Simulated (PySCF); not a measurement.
# C₅H₅N₅V (+2): ligand-field states

What do calculations give for the ligand-field states of C₅H₅N₅V (+2)?

Computed with PySCF 2.14.0 and routines of our own; the level stands in each step. Atoms count from 0.

### 1 The system as given

16 atoms, charge 2, states of the metal's open shell are computed; geometry from: model geometry, bond lengths from ionic radii.

### 2 Ligand-field states: state-averaged CASSCF

The job: settings as JSON, then the geometry in Å.

```
{"job": {"kind": "lf", "basis": {"metal": "x2c-TZVPall", "ligand": "x2c-SVPall"}, "nevpt": true}, "charge": 2, "metal": "V", "open_shell": "d3"}
V      0.000000     0.000000     0.000000
N      0.000000     0.000000     2.150000
C      0.000000     0.000000     3.300000
H      0.000000     0.000000     4.380000
N      2.117337     0.000000    -0.373344
C      3.249866     0.000000    -0.573039
H      4.313458     0.000000    -0.760579
N     -2.117337     0.000000    -0.373344
C     -3.249866     0.000000    -0.573039
H     -4.313458     0.000000    -0.760579
N      0.000000     2.117337    -0.373344
C      0.000000     3.249866    -0.573039
H      0.000000     4.313458    -0.760579
N     -0.000000    -2.117337    -0.373344
C     -0.000000    -3.249866    -0.573039
H     -0.000000    -4.313458    -0.760579
```

Level: state-averaged CASSCF of the metal d shell, SC-NEVPT2 on the averaged canonical orbitals, state-interaction spin-orbit coupling.

Started as:

```bash
OMP_NUM_THREADS=1 python lf_run.py task.json out
```

This one command runs all jobs of the session in turn.

What it wrote:

```text
basis functions 213, electrons 91, active (3e, 5o)
stage 1: DIIS on the effective Fock matrix, level shift 0.30
cycle   1  E = -1409.6827563897  dE = -1.410e+03  max|g| = 1.522e+00
cycle   2  E = -1410.3835613350  dE = -7.008e-01  max|g| = 1.075e+00
cycle   3  E = -1410.1566338690  dE =  2.269e-01  max|g| = 1.931e+00
cycle   4  E = -1411.7455346116  dE = -1.589e+00  max|g| = 4.721e-01
cycle   5  E = -1411.9404189021  dE = -1.949e-01  max|g| = 6.711e-02
cycle   6  E = -1411.9567574247  dE = -1.634e-02  max|g| = 7.542e-02
cycle   7  E = -1411.9639497135  dE = -7.192e-03  max|g| = 4.025e-02
cycle   8  E = -1411.9661249545  dE = -2.175e-03  max|g| = 1.280e-02
cycle   9  E = -1411.9664423761  dE = -3.174e-04  max|g| = 6.617e-03
cycle  10  E = -1411.9665324883  dE = -9.011e-05  max|g| = 3.639e-03
cycle  11  E = -1411.9665514487  dE = -1.896e-05  max|g| = 1.233e-03
cycle  12  E = -1411.9665552028  dE = -3.754e-06  max|g| = 6.244e-04
cycle  13  E = -1411.9665561970  dE = -9.942e-07  max|g| = 3.472e-04
cycle  14  E = -1411.9665564610  dE = -2.640e-07  max|g| = 2.166e-04
cycle  15  E = -1411.9665565293  dE = -6.831e-08  max|g| = 1.014e-04
cycle  16  E = -1411.9665565444  dE = -1.509e-08  max|g| = 5.385e-05
cycle  17  E = -1411.9665565481  dE = -3.684e-09  max|g| = 3.579e-05
cycle  18  E = -1411.9665565491  dE = -1.032e-09  max|g| = 2.348e-05
cycle  19  E = -1411.9665565494  dE = -2.913e-10  max|g| = 1.161e-05
cycle  20  E = -1411.9665565495  dE = -1.110e-10  max|g| = 7.148e-06
converged average energy = -1411.9665565495

 mult deg   label        CASSCF/cm-1   NEVPT2/cm-1
   4   1   4B1                 0.0           0.0
   4   2   4E               6375.3        6943.4
   4   1   4A2             12306.8       12807.0
   2   1   2A1             15196.0       13442.7
   2   1   2B1             15356.4       13689.2
   2   2   2E              15974.8       14322.2
   2   1   2A2             16229.5       14566.8
   4   1   4B2             13507.4       16131.9
   2   2   2E              20277.9       18503.9
   2   1   2B2             20535.4       18694.5
   2   1   2A1             20140.7       18840.7
   4   2   4E              17166.9       19829.1
   2   2   2E              21645.5       20174.9
   2   2   2E              24886.2       23366.6
   2   1   2A2             25381.9       24519.6
   2   1   2B1             26723.4       25106.6
   4   1   4A2             24736.7       25280.5
   2   1   2B2             26259.5       25354.0
   4   2   4E              27169.0       27244.1
   2   1   2A1             28880.8       28573.8
   2   1   2B2             31025.1       30157.8
   2   1   2A2             30752.1       30632.9
   2   2   2E              32163.5       32353.1
   2   1   2B2             38790.2       34809.7
   2   2   2E              34275.7       35023.6
   2   1   2A2             35519.2       36538.9
   2   1   2B1             39224.1       39290.5
   2   1   2B1             41634.6       39336.6
   2   2   2E              42310.6       39738.0
   2   2   2E              40070.6       40112.3
   2   1   2A1             43054.5       41243.3
   2   2   2E              44639.2       41629.9
   2   1   2A2             44722.8       42768.6
   2   1   2B1             61973.9       55201.1
   2   1   2A1             61331.2       57504.6
   2   2   2E              63604.7       58699.0
   2   1   2B2             71454.8       66600.1

spin-orbit levels / cm-1
      0.00  x2  4B1 1.00
      1.34  x2  4B1 1.00
   6846.28  x2  4E 1.00
   6916.41  x2  4E 1.00
   6981.49  x2  4E 1.00
   7042.86  x2  4E 1.00
  12801.38  x2  4A2 0.99
  12806.31  x2  4A2 0.99
  13450.53  x2  2A1 0.99
  13673.12  x2  2B1 0.98
  14319.83  x2  2E 0.95 2A2 0.04
  14323.06  x2  2E 0.98
  14581.09  x2  2A2 0.95 2E 0.05
  16137.54  x2  4B2 1.00
  16140.71  x2  4B2 0.99
  18458.10  x2  2E 0.99
  18541.85  x2  2E 0.96 2A1 0.04
  18695.72  x2  2B2 0.98
  18857.57  x2  2A1 0.95 2E 0.04
  19808.50  x2  4E 0.99
  19825.47  x2  4E 0.96 2E 0.04
  19852.24  x2  4E 0.95 2E 0.04
  19882.81  x2  4E 0.99
  20188.90  x2  2E 0.96 4E 0.04
  20211.77  x2  2E 0.96 4E 0.04
  23327.02  x2  2E 1.00
  23396.47  x2  2E 0.99
  24529.19  x2  2A2 1.00
  25115.24  x2  2B1 0.98
  25291.78  x2  4A2 1.00
```

Wall time 43 s (1 thread of Arm Neoverse N1, shared host); peak memory 0.59 GiB.

In short:

```tsv
quantity	value
spin-orbit constant ζ	163 cm⁻¹
```

Powder susceptibility:

```tsv
T (K)	χT (cm³ K/mol)	μ(eff)
2	1.745	3.73
5	1.790	3.78
10	1.799	3.79
20	1.803	3.80
30	1.805	3.80
50	1.809	3.80
75	1.814	3.81
100	1.819	3.81
150	1.828	3.82
200	1.837	3.83
250	1.846	3.84
300	1.855	3.85
```

### 3 Ligand-field states: state-averaged CASSCF (apical angle at 90°)

The job: settings as JSON, then the geometry in Å.

```
{"job": {"kind": "lf", "basis": {"metal": "x2c-TZVPall", "ligand": "x2c-SVPall"}, "nevpt": true, "reuse": true}, "charge": 2, "metal": "V", "open_shell": "d3"}
V      0.000000     0.000000     0.000000
N      0.000000     0.000000     2.150000
C      0.000000     0.000000     3.300000
H      0.000000     0.000000     4.380000
N      2.150000     0.000000     0.000000
C      3.300000     0.000000     0.000000
H      4.380000     0.000000     0.000000
N     -2.150000     0.000000     0.000000
C     -3.300000     0.000000     0.000000
H     -4.380000     0.000000     0.000000
N      0.000000     2.150000     0.000000
C      0.000000     3.300000     0.000000
H      0.000000     4.380000     0.000000
N     -0.000000    -2.150000     0.000000
C     -0.000000    -3.300000     0.000000
H     -0.000000    -4.380000     0.000000
```

With the program's defaults for keys left out, this is: state-averaged CASSCF of the metal d shell, SC-NEVPT2 on the averaged canonical orbitals, state-interaction spin-orbit coupling.

What it wrote:

```text
basis functions 213, electrons 91, active (3e, 5o)
start from the orbitals of the previous structure
stage 1: DIIS on the effective Fock matrix, level shift 0.30
cycle   1  E = -1402.4195794308  dE = -1.402e+03  max|g| = 2.320e+00
cycle   2  E = -1410.9460792401  dE = -8.526e+00  max|g| = 8.650e-01
cycle   3  E = -1411.8122023553  dE = -8.661e-01  max|g| = 2.898e-01
cycle   4  E = -1411.9291885567  dE = -1.170e-01  max|g| = 9.506e-02
cycle   5  E = -1411.9514388807  dE = -2.225e-02  max|g| = 4.333e-02
cycle   6  E = -1411.9563097663  dE = -4.871e-03  max|g| = 2.761e-02
cycle   7  E = -1411.9578456786  dE = -1.536e-03  max|g| = 1.671e-02
cycle   8  E = -1411.9582856151  dE = -4.399e-04  max|g| = 9.731e-03
cycle   9  E = -1411.9584279694  dE = -1.424e-04  max|g| = 5.380e-03
cycle  10  E = -1411.9584684013  dE = -4.043e-05  max|g| = 2.661e-03
cycle  11  E = -1411.9584800136  dE = -1.161e-05  max|g| = 1.286e-03
cycle  12  E = -1411.9584837582  dE = -3.745e-06  max|g| = 7.404e-04
cycle  13  E = -1411.9584851675  dE = -1.409e-06  max|g| = 5.296e-04
cycle  14  E = -1411.9584857856  dE = -6.181e-07  max|g| = 3.225e-04
cycle  15  E = -1411.9584860270  dE = -2.414e-07  max|g| = 1.914e-04
cycle  16  E = -1411.9584861143  dE = -8.726e-08  max|g| = 1.149e-04
cycle  17  E = -1411.9584861465  dE = -3.221e-08  max|g| = 5.818e-05
cycle  18  E = -1411.9584861556  dE = -9.110e-09  max|g| = 2.732e-05
cycle  19  E = -1411.9584861578  dE = -2.150e-09  max|g| = 1.321e-05
cycle  20  E = -1411.9584861582  dE = -4.543e-10  max|g| = 6.627e-06
converged average energy = -1411.9584861582

 mult deg   label        CASSCF/cm-1   NEVPT2/cm-1
   4   1   4B1                 0.0           0.0
   4   2   4E               7858.3        8517.7
   2   1   2A1             15298.1       13513.6
   2   1   2B1             15420.9       13755.1
   4   1   4A2             13408.0       13761.5
   2   2   2E              16134.4       14492.1
   2   1   2A2             16233.3       14586.2
   4   1   4B2             14185.6       16913.6
   2   2   2E              21021.7       18928.3
   2   1   2B2             21061.8       19083.0
   2   1   2A1             21967.0       20913.4
   4   2   4E              19023.1       21767.4
   2   2   2E              22837.6       21769.4
   2   2   2E              26342.3       24853.7
   2   1   2A2             26278.8       25570.4
   2   1   2B1             27513.2       25981.1
   2   1   2B2             27525.8       27098.9
   4   1   4A2             27243.3       28249.2
   4   2   4E              29014.9       29257.4
   2   1   2A1             29902.5       29558.5
   2   1   2A2             31755.7       31608.8
   2   1   2B2             32718.7       31709.5
   2   2   2E              34001.0       34318.5
   2   1   2B2             39928.9       36043.9
   2   2   2E              36359.4       37243.7
   2   1   2A2             38374.8       39606.5
   2   1   2B1             41126.7       40207.1
   2   2   2E              43837.0       41524.9
   2   2   2E              42082.9       42069.6
   2   1   2A1             44843.1       42545.7
   2   1   2B1             44210.8       43118.7
   2   2   2E              46741.1       43945.3
   2   1   2A2             47319.0       45689.1
   2   1   2B1             64123.4       57575.5
   2   2   2E              65701.0       61096.5
   2   1   2A1             64055.0       61128.6
   2   1   2B2             74522.3       69843.9

spin-orbit levels / cm-1
      0.00  x2  4B1 1.00
      0.92  x2  4B1 1.00
   8421.72  x2  4E 1.00
   8490.09  x2  4E 1.00
   8552.78  x2  4E 1.00
   8611.52  x2  4E 1.00
  13517.08  x2  2A1 0.98
  13732.06  x2  4A2 0.70 2B1 0.26 2E 0.04
  13749.55  x2  2B1 0.73 4A2 0.26
  13761.73  x2  4A2 0.97
  14487.29  x2  2E 0.96 4A2 0.04
  14516.61  x2  2E 0.81 2A2 0.17
  14603.63  x2  2A2 0.83 2E 0.17
  16919.41  x2  4B2 1.00
  16921.33  x2  4B2 0.99
  18904.93  x2  2E 0.96 2B2 0.04
  18952.59  x2  2E 0.99
  19097.14  x2  2B2 0.96 2E 0.04
  20911.94  x2  2A1 0.98
  21740.29  x2  4E 0.89 2E 0.10
  21744.65  x2  4E 0.69 2E 0.30
  21752.83  x2  2E 0.73 4E 0.26
  21816.22  x2  4E 0.73 2E 0.26
  21816.71  x2  2E 0.59 4E 0.40
  21820.75  x2  4E 0.99
  24817.24  x2  2E 1.00
  24884.31  x2  2E 0.99
  25580.49  x2  2A2 1.00
  25993.47  x2  2B1 0.99
  27107.23  x2  2B2 1.00
```

Run time: 34 s. Hardware: 1 thread of Arm Neoverse N1, shared host; peak memory 0.59 GiB.

Key values:

```tsv
quantity	value
spin-orbit constant ζ	165 cm⁻¹
```

Powder susceptibility:

```tsv
T (K)	χT (cm³ K/mol)	μ(eff)
2	1.783	3.78
20	1.814	3.81
100	1.826	3.82
300	1.857	3.85
```

### 4 Ligand-field states: state-averaged CASSCF (apical angle at 95°)

The job: settings as JSON, then the geometry in Å.

```
{"job": {"kind": "lf", "basis": {"metal": "x2c-TZVPall", "ligand": "x2c-SVPall"}, "nevpt": true, "reuse": true}, "charge": 2, "metal": "V", "open_shell": "d3"}
V      0.000000     0.000000     0.000000
N      0.000000     0.000000     2.150000
C      0.000000     0.000000     3.300000
H      0.000000     0.000000     4.380000
N      2.141819     0.000000    -0.187385
C      3.287443     0.000000    -0.287614
H      4.363333     0.000000    -0.381742
N     -2.141819     0.000000    -0.187385
C     -3.287443     0.000000    -0.287614
H     -4.363333     0.000000    -0.381742
N      0.000000     2.141819    -0.187385
C      0.000000     3.287443    -0.287614
H      0.000000     4.363333    -0.381742
N     -0.000000    -2.141819    -0.187385
C     -0.000000    -3.287443    -0.287614
H     -0.000000    -4.363333    -0.381742
```

Level: state-averaged CASSCF of the metal d shell, SC-NEVPT2 on the averaged canonical orbitals, state-interaction spin-orbit coupling.

What it wrote:

```text
basis functions 213, electrons 91, active (3e, 5o)
start from the orbitals of the previous structure
stage 1: DIIS on the effective Fock matrix, level shift 0.30
cycle   1  E = -1407.7309559603  dE = -1.408e+03  max|g| = 1.792e+00
cycle   2  E = -1411.5611231658  dE = -3.830e+00  max|g| = 5.739e-01
cycle   3  E = -1411.9100326319  dE = -3.489e-01  max|g| = 1.978e-01
cycle   4  E = -1411.9552159923  dE = -4.518e-02  max|g| = 7.401e-02
cycle   5  E = -1411.9622866541  dE = -7.071e-03  max|g| = 3.329e-02
cycle   6  E = -1411.9635239201  dE = -1.237e-03  max|g| = 1.366e-02
cycle   7  E = -1411.9638641195  dE = -3.402e-04  max|g| = 7.670e-03
cycle   8  E = -1411.9639491823  dE = -8.506e-05  max|g| = 4.274e-03
cycle   9  E = -1411.9639713242  dE = -2.214e-05  max|g| = 2.315e-03
cycle  10  E = -1411.9639778198  dE = -6.496e-06  max|g| = 1.200e-03
cycle  11  E = -1411.9639794254  dE = -1.606e-06  max|g| = 5.579e-04
cycle  12  E = -1411.9639798573  dE = -4.319e-07  max|g| = 2.504e-04
cycle  13  E = -1411.9639799506  dE = -9.321e-08  max|g| = 1.033e-04
cycle  14  E = -1411.9639799746  dE = -2.406e-08  max|g| = 7.587e-05
cycle  15  E = -1411.9639799823  dE = -7.701e-09  max|g| = 4.350e-05
cycle  16  E = -1411.9639799853  dE = -2.951e-09  max|g| = 2.214e-05
cycle  17  E = -1411.9639799863  dE = -1.033e-09  max|g| = 1.538e-05
cycle  18  E = -1411.9639799867  dE = -4.500e-10  max|g| = 9.335e-06
converged average energy = -1411.9639799867

 mult deg   label        CASSCF/cm-1   NEVPT2/cm-1
   4   1   4B1                 0.0           0.0
   4   2   4E               7308.9        7929.4
   4   1   4A2             12991.5       13371.3
   2   1   2A1             15254.3       13481.6
   2   1   2B1             15399.4       13730.9
   2   2   2E              16102.5       14460.7
   2   1   2A2             16233.4       14580.6
   4   1   4B2             14007.3       16714.7
   2   2   2E              20779.8       18753.0
   2   1   2B2             20862.8       18929.2
   2   1   2A1             21318.3       20166.9
   2   2   2E              22314.8       21140.2
   4   2   4E              18421.3       21159.9
   2   2   2E              25808.9       24298.5
   2   1   2A2             25908.7       25118.4
   2   1   2B1             27189.0       25615.2
   2   1   2B2             27117.4       26513.1
   4   1   4A2             26371.9       27245.1
   4   2   4E              28403.9       28600.0
   2   1   2A1             29568.1       29249.7
   2   1   2B2             32100.5       31153.5
   2   1   2A2             31458.0       31343.8
   2   2   2E              33393.0       33683.3
   2   1   2B2             39470.8       35543.7
   2   2   2E              35634.0       36479.7
   2   1   2A2             37410.0       38580.3
   2   1   2B1             40575.5       40001.1
   2   2   2E              43340.1       40930.2
   2   2   2E              41453.3       41491.1
   2   1   2B1             43253.0       41781.0
   2   1   2A1             44249.6       42078.3
   2   2   2E              45971.6       43085.6
   2   1   2A2             46422.5       44696.0
   2   1   2B1             63401.4       56775.3
   2   1   2A1             63130.5       59946.0
   2   2   2E              65024.8       60356.6
   2   1   2B2             73589.0       68880.3

spin-orbit levels / cm-1
      0.00  x2  4B1 1.00
      1.03  x2  4B1 1.00
   7832.93  x2  4E 1.00
   7901.93  x2  4E 1.00
   7965.61  x2  4E 1.00
   8025.49  x2  4E 1.00
  13357.98  x2  4A2 0.98
  13362.67  x2  4A2 0.93 2A1 0.06
  13496.35  x2  2A1 0.93 4A2 0.06
  13719.47  x2  2B1 0.99
  14452.27  x2  2E 0.98
  14473.98  x2  2E 0.87 2A2 0.12
  14597.86  x2  2A2 0.88 2E 0.12
  16720.41  x2  4B2 1.00
  16722.57  x2  4B2 0.99
  18718.61  x2  2E 0.97
  18788.63  x2  2E 0.99
  18940.13  x2  2B2 0.97
  20170.12  x2  2A1 0.99
  21114.64  x2  2E 0.78 4E 0.22
  21115.22  x2  2E 0.51 4E 0.48
  21135.19  x2  4E 0.99
  21211.77  x2  4E 0.98
  21214.45  x2  4E 0.52 2E 0.48
  21214.86  x2  4E 0.79 2E 0.21
  24261.45  x2  2E 1.00
  24329.28  x2  2E 0.99
  25128.19  x2  2A2 1.00
  25627.02  x2  2B1 0.99
  26522.48  x2  2B2 1.00
```

Run time: 32 s. Hardware: 1 thread of Arm Neoverse N1, shared host; peak memory 0.59 GiB.

In short:

```tsv
quantity	value
spin-orbit constant ζ	164 cm⁻¹
```

Powder susceptibility:

```tsv
T (K)	χT (cm³ K/mol)	μ(eff)
2	1.773	3.77
20	1.811	3.81
100	1.824	3.82
300	1.857	3.85
```

[end of part 1 of 2]
